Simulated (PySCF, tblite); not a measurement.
# C₃H₈BClGe: geometry, infrared bands and NMR shifts

Aim: predict the infrared bands and NMR shifts of C₃H₈BClGe (`B[CH2][Ge@@H]([Cl])[CH]=C`).

The runs use tblite 0.8.0 and PySCF 2.14.0, with density-fitted response routines of our own; the level of theory stands in each step. All values are computed, except where a source is named. Atoms are numbered from 0 throughout.

**1. The molecule as given**

14 atoms, charge 0, multiplicity 1; geometry from: force field or distance geometry start.

Bonds of the start (Å): B0–C1 1.59, C1–Ge2 1.95, Ge2–Cl3 2.16, Ge2–C4 1.91, C4–C5 1.32, B0–H6 1.19, B0–H7 1.19, C1–H8 1.10, C1–H9 1.11, Ge2–H10 1.55, C4–H11 1.08, C5–H12 1.09, C5–H13 1.09.

**2. Optimising the geometry with GFN2-xTB**

What the job is given:

```
{"job": {"kind": "relax", "xc": "GFN2-xTB", "basis": "xTB"}, "charge": 0, "multiplicity": 1}
B     -1.981600     0.214700    -0.819800
C     -1.366200     0.594800     0.596200
Ge     0.237500    -0.439300     1.002100
Cl    -0.238200    -2.419200     1.724500
C      1.403700    -0.581100    -0.505500
C      2.353200     0.297100    -0.787400
H     -2.815100     0.973100    -1.213400
H     -2.235800    -0.934700    -0.986400
H     -2.139500     0.478800     1.370300
H     -1.073800     1.661400     0.506900
H      1.042500     0.280400     2.111000
H      1.281600    -1.422000    -1.176900
H      2.562400     1.178300    -0.175900
H      2.968700     0.117300    -1.667900
```

Run with:

```bash
OMP_NUM_THREADS=1 python probes_run.py task.json out
```

The driver reads the jobs from task.json and runs them one after another.

The program printed:

```text
step      E/eV     max force
  0    -494.61314    2.517
  1    -494.77173    1.942
  2    -494.95139    0.781
  3    -494.99725    0.581
  4    -495.02689    0.401
  5    -495.03441    0.339
  6    -495.04075    0.230
  7    -495.04829    0.219
  8    -495.05542    0.256
  9    -495.06162    0.181
 10    -495.06525    0.128
 11    -495.06732    0.112
 12    -495.06903    0.128
 13    -495.07090    0.124
 14    -495.07274    0.109
 15    -495.07468    0.138
 16    -495.07689    0.136
 17    -495.07947    0.124
 18    -495.08228    0.144
 19    -495.08500    0.125
 20    -495.08763    0.132
 21    -495.09085    0.153
 22    -495.09556    0.211
 23    -495.10191    0.319
 24    -495.10919    0.343
 25    -495.11654    0.236
 26    -495.12215    0.192
 27    -495.12690    0.208
 28    -495.13175    0.278
 29    -495.13218    0.363
 30    -495.13815    0.240
 31    -495.14047    0.143
 32    -495.14486    0.139
 33    -495.14742    0.200
 34    -495.15191    0.246
 35    -495.15684    0.215
 36    -495.16153    0.145
 37    -495.16569    0.178
 38    -495.16795    0.169
 39    -495.17167    0.181
 40    -495.17369    0.144
 41    -495.17640    0.096
 42    -495.17725    0.081
 43    -495.17890    0.082
 44    -495.18031    0.082
 45    -495.18208    0.121
 46    -495.18372    0.115
 47    -495.18513    0.108
 48    -495.18645    0.111
 49    -495.18806    0.098
 50    -495.19001    0.123
 51    -495.19193    0.131
 52    -495.19331    0.143
 53    -495.19432    0.092
 54    -495.19535    0.097
 55    -495.19665    0.092
 56    -495.19745    0.089
 57    -495.19835    0.070
 58    -495.19934    0.080
 59    -495.20030    0.071
 60    -495.20092    0.075
 61    -495.20135    0.086
 62    -495.20179    0.081
 63    -495.20230    0.065
 64    -495.20285    0.057
 65    -495.20330    0.040
 66    -495.20353    0.038
 67    -495.20372    0.035
 68    -495.20390    0.029
 69    -495.20409    0.029
 70    -495.20428    0.026
 71    -495.20448    0.030
 72    -495.20465    0.031
 73    -495.20481    0.031
 74    -495.20502    0.038
 75    -495.20536    0.053
 76    -495.20580    0.067
 77    -495.20622    0.056
 78    -495.20652    0.046
 79    -495.20673    0.033
 80    -495.20694    0.034
 81    -495.20718    0.037
 82    -495.20739    0.042
 83    -495.20759    0.044
 84    -495.20781    0.036
 85    -495.20811    0.045
 86    -495.20838    0.035
 87    -495.20849    0.017
 88    -495.20852    0.017
 89    -495.20855    0.017
 90    -495.20859    0.020
 91    -495.20868    0.027
 92    -495.20881    0.026
 93    -495.20893    0.024
 94    -495.20901    0.020
 95    -495.20905    0.016
 96    -495.20910    0.017
 97    -495.20915    0.019
 98    -495.20919    0.021
 99    -495.20924    0.021
100    -495.20931    0.023
101    -495.20943    0.028
102    -495.20968    0.035
103    -495.21011    0.053
104    -495.21066    0.053
105    -495.21117    0.062
106    -495.21147    0.031
107    -495.21163    0.051
108    -495.21185    0.031
109    -495.21214    0.030
110    -495.21232    0.038
111    -495.21245    0.027
112    -495.21255    0.037
113    -495.21266    0.045
114    -495.21281    0.040
115    -495.21299    0.054
116    -495.21315    0.063
117    -495.21326    0.037
118    -495.21337    0.023
119    -495.21342    0.028
120    -495.21349    0.035
121    -495.21357    0.026
122    -495.21365    0.022
123    -495.21372    0.023
124    -495.21381    0.037
125    -495.21392    0.041
126    -495.21405    0.032
127    -495.21417    0.030
128    -495.21426    0.022
129    -495.21430    0.019
130    -495.21432    0.016
131    -495.21433    0.012
132    -495.21434    0.007
```

Hardware: 1 thread of Arm Neoverse V1, shared host.

Relaxation path: (not every step is listed)

```csv
step,energy from step 0 (eV),largest force (eV/Å)
0,0.0000,2.5168
1,-0.1586,1.9416
2,-0.3383,0.7813
3,-0.3841,0.5813
4,-0.4137,0.4010
5,-0.4213,0.3387
6,-0.4276,0.2298
7,-0.4352,0.2187
8,-0.4423,0.2556
19,-0.4719,0.1249
30,-0.5250,0.2402
41,-0.5633,0.0958
52,-0.5802,0.1428
63,-0.5892,0.0649
74,-0.5919,0.0380
85,-0.5950,0.0446
96,-0.5960,0.0173
107,-0.5985,0.0508
118,-0.6002,0.0230
127,-0.6010,0.0299
128,-0.6011,0.0217
129,-0.6012,0.0187
130,-0.6012,0.0158
131,-0.6012,0.0117
132,-0.6012,0.0067
```

Close pairs (by a distance rule), those that changed most:

```csv
bond,before (Å),after (Å),change (Å)
C1–Ge2,1.951,2.016,+0.065
Ge2–C4,1.911,1.968,+0.057
Ge2–Cl3,2.161,2.117,-0.044
B0–C1,1.590,1.547,-0.043
B0–H6,1.194,1.171,-0.022
C1–H9,1.110,1.090,-0.020
B0–H7,1.189,1.170,-0.019
C5–H12,1.093,1.079,-0.013
```

The next job starts from the end point, and lists it.

**3. Infrared spectrum with GFN2-xTB**

What the job is given:

```
{"job": {"kind": "ir", "xc": "GFN2-xTB", "basis": "xTB"}, "charge": 0, "multiplicity": 1}
B     -2.237876    -0.011326    -0.596408
C     -1.565065     0.615958     0.647692
Ge     0.217428    -0.291072     0.901720
Cl    -0.110362    -2.293158     1.505215
C      1.370958    -0.325632    -0.692188
C      2.574331     0.218509    -0.743838
H     -1.993028     0.404888    -1.663402
H     -2.951886    -0.930976    -0.485718
H     -2.101957     0.467382     1.584491
H     -1.323240     1.673399     0.545649
H      0.966466     0.392150     2.056840
H      0.968377    -0.833674    -1.559879
H      2.995498     0.729917     0.108209
H      3.189678     0.183161    -1.630549
```

The program printed:

```text
mode    cm-1     km/mol
  1      42.1      0.13
  2      49.0      1.00
  3     101.8      1.37
  4     127.8      2.38
  5     130.1      0.77
  6     182.6      2.28
  7     227.6      3.01
  8     281.9      4.54
  9     364.9     44.56
 10     491.0      7.23
 11     496.2     46.39
 12     548.3     73.29
 13     630.1    156.41
 14     640.6    157.95
 15     674.9     30.76
 16     830.4    201.70
 17     857.4     85.74
 18     913.6     20.75
 19     985.6      9.68
 20    1015.2     21.78
 21    1024.0     14.73
 22    1044.3    113.02
 23    1062.2      2.21
 24    1212.2    101.82
 25    1235.5      9.85
 26    1396.2      5.38
 27    1439.1      1.30
 28    1653.7     21.84
 29    1744.6    376.72
 30    2626.7    107.02
 31    2662.5    128.92
 32    2969.2     35.38
 33    2973.3     22.99
 34    3023.2     26.44
 35    3064.7     23.18
 36    3088.5     34.51
```

Hardware: 1 thread of Arm Neoverse V1, shared host.

The strongest bands and the atoms that carry them (share of the mass-weighted mode):

```csv
cm⁻¹,km/mol,atoms
630,156.4,H10 87 %
641,157.9,H10 85 %
830,201.7,"H6 34 %, H7 33 %, B0 26 %"
1044,113.0,"H9 47 %, H8 29 %, C1 19 %"
1212,101.8,"H6 36 %, H7 35 %, B0 24 %"
1745,376.7,H10 95 %
2627,107.0,"H6 70 %, H7 26 %"
2662,128.9,"H7 67 %, H6 22 %, B0 11 %"
```

**4. Shielding tensors: PBE0/pcSseg-1**

The job, as its differences from that of step 3:

```diff
@@ -1,2 +1,2 @@
-{"job": {"kind": "ir", "xc": "GFN2-xTB", "basis": "xTB"}, "charge": 0, "multiplicity": 1}
+{"job": {"kind": "nmr", "xc": "PBE0", "basis": "pcSseg-1"}, "charge": 0, "multiplicity": 1}
 B     -2.237876    -0.011326    -0.596408
```

Method: GIAO PBE0/pcSseg-1 NMR shielding, non-relativistic, gas phase.

The program printed:

```text
coarse grid: 54232 points
cycle   1  E = -2680.2280506276  dE = -3.060e-01  |g| = 9.811e-01  |ddm| = 3.391e+00
cycle   2  E = -2680.1759294117  dE =  5.212e-02  |g| = 1.096e+00  |ddm| = 1.286e+00
cycle   3  E = -2680.3293078938  dE = -1.534e-01  |g| = 8.655e-02  |ddm| = 8.209e-01
cycle   4  E = -2680.3304115085  dE = -1.104e-03  |g| = 3.368e-02  |ddm| = 1.063e-01
cycle   5  E = -2680.3306969586  dE = -2.855e-04  |g| = 1.078e-02  |ddm| = 3.698e-02
cycle   6  E = -2680.3307261762  dE = -2.922e-05  |g| = 2.338e-03  |ddm| = 9.686e-03
cycle   7  E = -2680.3307274954  dE = -1.319e-06  |g| = 6.055e-04  |ddm| = 2.138e-03
final grid: 112592 points
cycle   8  E = -2680.3307555124  dE = -5.234e-10  |g| = 7.243e-04  |ddm| = 1.815e-03
cycle   9  E = -2680.3307554302  dE =  8.220e-08  |g| = 9.122e-04  |ddm| = 1.425e-03
cycle  10  E = -2680.3307556479  dE = -2.177e-07  |g| = 1.210e-04  |ddm| = 7.948e-04
cycle  11  E = -2680.3307556515  dE = -3.569e-09  |g| = 1.512e-05  |ddm| = 1.001e-04
cycle  12  E = -2680.3307556515  dE = -5.184e-11  |g| = 2.842e-06  |ddm| = 1.447e-05
converged SCF energy = -2680.3307556515

GIAO shielding tensors (ppm)
atom      isotropic    diamagn.    paramagn.     s11        s22        s33       span
  0 B       15.287     191.709    -176.422    -64.419    -26.717    136.996    201.416
  1 C      148.677     254.383    -105.706    105.195    146.649    194.186     88.992
  2 Ge    1304.931    2756.542   -1451.611   1234.689   1311.387   1368.717    134.028
  3 Cl     959.261    1149.200    -189.939    912.284    965.197   1000.302     88.017
  4 C       40.058     260.472    -220.414    -73.019     32.723    160.471    233.490
  5 C       46.842     253.995    -207.154    -75.324     52.276    163.574    238.898
  6 H       23.814      30.003      -6.189     15.828     25.879     29.735     13.907
  7 H       23.823      29.460      -5.637     15.830     25.899     29.739     13.909
  8 H       28.955      29.836      -0.881     25.370     26.730     34.766      9.396
  9 H       29.486      31.785      -2.298     25.659     26.551     36.248     10.589
 10 H       25.793      29.093      -3.300     19.569     21.281     36.529     16.959
 11 H       25.258      32.708      -7.450     22.411     24.362     29.001      6.590
 12 H       25.581      31.217      -5.637     21.438     24.468     30.836      9.398
 13 H       25.203      28.679      -3.476     22.092     24.323     29.193      7.101
```

Wall time 35 s (1 thread of Arm Neoverse V1, shared host); peak memory 0.85 GiB.

The references, computed at this level on geometries of the same kind, shield at (ppm): 1H TMS 31.72, 13C TMS 186.9, 11B BF3·OEt2 100.1, 73Ge GeMe4 1331, 35Cl HCl 950. Their shielding less the atom's gives the shift. The references are single molecules in the gas phase. Atoms listed in one row are averaged.

```csv
atoms,environment,σ (ppm),δ (ppm)
C4,alkene CH,40.1,146.9
C5,terminal =CH2 carbon,46.8,140.1
C1,sp3 CH2 bonded to B and Ge,148.7,38.2
"H6, H7",hydrogen on a boron bonded to C,23.82,7.90
H13,hydrogen on a terminal =CH2 carbon,25.20,6.51
H11,hydrogen on an alkene CH,25.26,6.46
H12,hydrogen on a terminal =CH2 carbon,25.58,6.14
H10,"hydrogen on a germanium bonded to 2 C, Cl",25.79,5.92
H8,hydrogen on an sp3 CH2 bonded to B and Ge,28.95,2.76
H9,hydrogen on an sp3 CH2 bonded to B and Ge,29.49,2.23
B0,"boron bonded to C, 2 H",15.3,84.8
Ge2,"germanium bonded to 2 C, Cl, H",1305,26
Cl3,chlorine bonded to Ge,959,-9
```

Charges from the same density, by scheme (e):

```csv
atoms,Mulliken,IAO,Hirshfeld,ESP fit
B0,0.17,0.03,0.13,0.33
C1,-0.63,-0.63,-0.21,-0.41
Ge2,0.66,0.84,0.41,0.33
Cl3,-0.33,-0.32,-0.16,-0.20
C4,-0.49,-0.39,-0.13,-0.21
C5,-0.12,-0.27,-0.08,-0.35
```

Mayer bond orders: B0–C1 1.02, C1–Ge2 0.96, Ge2–Cl3 0.96, Ge2–C4 0.90, C4–C5 1.96.

**5. Summary of results**

| quantity | value |
| --- | --- |
| strongest single infrared mode (GFN2-xTB) | 1745 cm⁻¹, 377 km/mol |
| zero-point energy (GFN2-xTB) | 59.8 kcal/mol |
| 13C shifts against TMS (PBE0/pcSseg-1) | 146.9, 140.1, 38.2 ppm |
| 1H shifts against TMS (PBE0/pcSseg-1, means over atoms taken as alike) | 7.90, 6.51, 6.46, 6.14, 5.92, 2.76, 2.23 ppm |
| 11B shifts against BF3·OEt2 (PBE0/pcSseg-1) | 84.8 ppm |
| 73Ge shifts against GeMe4 (PBE0/pcSseg-1) | 26 ppm |
| 35Cl shifts against HCl (PBE0/pcSseg-1) | -9 ppm |

In words: The optimisation took 132 steps and gained 0.601 eV; among the close pairs (by a distance rule), C1–Ge2 changed most, from 1.951 to 2.016 Å. All 36 modes are real, so the xTB geometry is a minimum. The strongest single mode, at 1745 cm⁻¹, moves mainly H10. GFN2-xTB is a fitted tight-binding method: band positions and strengths are rough. Its intensities can rank the bands wrongly. The most deshielded carbon is C4 (alkene CH), at 146.9 ppm: as expected for a trigonal carbon in a double bond. Spin-orbit coupling is left out, which matters for shieldings and couplings at and beside the heavy atoms.
